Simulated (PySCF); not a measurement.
# C5H8O2 (delta-valerolactone): levels of theory compared

We compute a comparison of 6 runs (M06-L/6-31G*, PBE/6-31G*, PBE0/6-31G*, SVWN5/6-31G*, TPSS/6-31G*, r2SCAN/6-31G*) of C5H8O2 (delta-valerolactone). 

Program for the calculation: PySCF 2.14.0.

## Step 1: Starting point

The species is C5H8O2 (15 atoms), meant as a singlet with charge 0. SMILES: `O=C1CCCCO1`. The shape is that of a PBE0-D4/def2-TZVP optimisation. This is one conformer, not always the lowest.

Bond lengths: O1–C2 1.198 Å, C2–C3 1.512 Å, C3–C4 1.519 Å, C4–C5 1.515 Å, C5–C6 1.508 Å, C2–O7 1.345 Å, C6–O7 1.430 Å, C3–H8 1.090 Å, C3–H9 1.096 Å, C4–H10 1.092 Å, C4–H11 1.096 Å, C5–H12 1.095 Å, C5–H13 1.093 Å, C6–H14 1.091 Å, C6–H15 1.096 Å. Some angles: O1–C2–C3 122.1°, O1–C2–O7 118.9°, C3–C2–O7 118.9°, C2–C3–C4 115.8°, C3–C4–C5 108.7°, C4–C5–C6 108.9°, C5–C6–O7 113.9°, C2–O7–C6 122.5°, C2–C3–H8 106.7°, C2–C3–H9 104.8°.

## Step 2: A single-point energy at M06-L/6-31G(d) (spherical functions) (run 1)

run.py

```python
# delta-valerolactone
from pyscf import gto, dft

mol = gto.Mole()
mol.atom = '''
O     -3.101891    -3.962321     1.967942
C     -1.924251    -2.213247     1.145949
C      0.931654    -2.149696     1.187466
C      2.162036    -0.239920    -0.566597
C      0.737560     2.236737    -0.371747
C     -1.981567     1.798074    -1.102145
O     -3.185700    -0.177823     0.292360
H      1.572536    -4.078860     0.851000
H      1.421603    -1.716117     3.153424
H      4.156112    -0.011074    -0.084584
H      2.093722    -0.919238    -2.521178
H      0.842043     2.973295     1.560120
H      1.531037     3.676991    -1.622481
H     -3.144599     3.468441    -0.776923
H     -2.110314     1.314777    -3.112587
'''
mol.max_memory = 1860
mol.basis = '6-31g*'
mol.verbose = 3
mol.unit = 'bohr'
mol.build()

mf = dft.RKS(mol, xc='m06-l')
mf.conv_tol = 1e-10
mf.grids.level = 5
mf.kernel()
if not mf.converged:
    mf = mf.newton().run(mf.mo_coeff, mf.mo_occ)

energy = mf.e_tot
print(f'total energy: {energy:.8f} hartree')
```

Started as:

```sh
$ OMP_NUM_THREADS=1 python run.py
```

The log of the run:

```text
converged SCF energy = -345.753864002014
total energy: -345.75386400 hartree
```

Wall time 78 s (1 thread of Intel Xeon at 2.70GHz, shared host); peak memory 0.69 GiB.

## Step 3: The energy at PBE/6-31G(d) (spherical functions) (run 2)

job.py

```python
from pyscf import gto, dft

mol = gto.Mole()
mol.atom = [
    ('O', (-1.641450, -2.096770, 1.041390)),
    ('C', (-1.018270, -1.171200, 0.606410)),
    ('C', (0.493010, -1.137570, 0.628380)),
    ('C', (1.144100, -0.126960, -0.299830)),
    ('C', (0.390300, 1.183630, -0.196720)),
    ('C', (-1.048600, 0.951500, -0.583230)),
    ('O', (-1.685800, -0.094100, 0.154710)),
    ('H', (0.832150, -2.158440, 0.450330)),
    ('H', (0.752280, -0.908130, 1.668720)),
    ('H', (2.199320, -0.005860, -0.044760)),
    ('H', (1.107950, -0.486440, -1.334150)),
    ('H', (0.445590, 1.573400, 0.825580)),
    ('H', (0.810190, 1.945780, -0.858580)),
    ('H', (-1.664050, 1.835420, -0.411130)),
    ('H', (-1.116730, 0.695750, -1.647110)),
]
mol.charge = 0
mol.basis = '6-31g*'
mol.verbose = 3
mol.max_memory = 1860
mol.build()

ks = dft.RKS(mol, xc='pbe')
ks.grids.level = 5
ks.conv_tol = 1e-10
ks.kernel()
if not ks.converged:
    ks = ks.newton().run(ks.mo_coeff, ks.mo_occ)

e_tot = ks.e_tot
print(f'total energy: {e_tot:.8f} hartree')
```

Started as:

```sh
$ OMP_NUM_THREADS=1 python job.py
```

The log of the run:

```text
converged SCF energy = -345.377534735088
total energy: -345.37753474 hartree
```

It took 56 s on 1 thread of Intel Xeon at 2.70GHz, shared host; peak memory 0.64 GiB.

Runs 3 to 5 aren't shown in full; the table further down has their settings and results.

## Step 4: The energy at r2SCAN/6-31G(d) (spherical functions) (run 6)

run.py

```python
from pyscf import gto, dft

mol = gto.M(
    atom='''
O     -1.641450    -2.096770     1.041390
C     -1.018270    -1.171200     0.606410
C      0.493010    -1.137570     0.628380
C      1.144100    -0.126960    -0.299830
C      0.390300     1.183630    -0.196720
C     -1.048600     0.951500    -0.583230
O     -1.685800    -0.094100     0.154710
H      0.832150    -2.158440     0.450330
H      0.752280    -0.908130     1.668720
H      2.199320    -0.005860    -0.044760
H      1.107950    -0.486440    -1.334150
H      0.445590     1.573400     0.825580
H      0.810190     1.945780    -0.858580
H     -1.664050     1.835420    -0.411130
H     -1.116730     0.695750    -1.647110
''',
    spin=0,
    basis='6-31g*',
    verbose=3,
    max_memory=1860,
)

calc0 = dft.RKS(mol, xc='r2scan')
calc0.grids.level = 5
calc0.conv_tol = 1e-10
calc0.kernel()
if not calc0.converged:
    calc0 = calc0.newton().run(calc0.mo_coeff, calc0.mo_occ)

etot = calc0.e_tot
print('E(%s) = %.9f' % ('R2SCAN', etot))
```

Started as:

```sh
$ OMP_NUM_THREADS=1 python run.py
```

The log of the run:

```text
converged SCF energy = -345.603044917831
E(R2SCAN) = -345.603044918
```

It took 77 s on 1 thread of Intel Xeon at 2.70GHz, shared host; peak memory 0.69 GiB.

## Step 5: Overview of the runs

```csv
run,level,energy (Eh),dipole moment (D),HOMO energy (eV),LUMO energy (eV),wall time
1,M06-L/6-31G* (spherical functions),-345.753864,4.54,-6.04,-0.18,78 s
2,PBE/6-31G* (spherical functions),-345.377535,4.37,-5.58,-0.39,56 s
3,PBE0/6-31G* (spherical functions),-345.409700,4.65,-7.32,0.67,42 s
4,SVWN5/6-31G* (spherical functions),-342.911469,4.48,-5.73,-0.62,36 s
5,TPSS/6-31G* (spherical functions),-345.849393,4.46,-5.70,-0.26,89 s
6,r2SCAN/6-31G* (spherical functions),-345.603045,4.59,-6.01,-0.22,77 s
```

## Step 6: Results

| quantity | value |
| --- | --- |
| run 6: total energy | -345.60304 Eh |
| run 6: dipole moment | 4.59 D |
| run 6: HOMO energy | -6.01 eV |
| run 6: LUMO energy | -0.22 eV |
| run 6: HOMO–LUMO gap | 5.78 eV |

**Reading.** The dipole moment (its size) runs from 4.37 D (PBE/6-31G*) to 4.65 D (PBE0/6-31G*). The HOMO–LUMO gap runs from 5.12 eV (SVWN5/6-31G*) to 7.98 eV (PBE0/6-31G*). Totals of different functionals can't be ranked against each other. All runs together took 6.3 min, the longest 89 s.
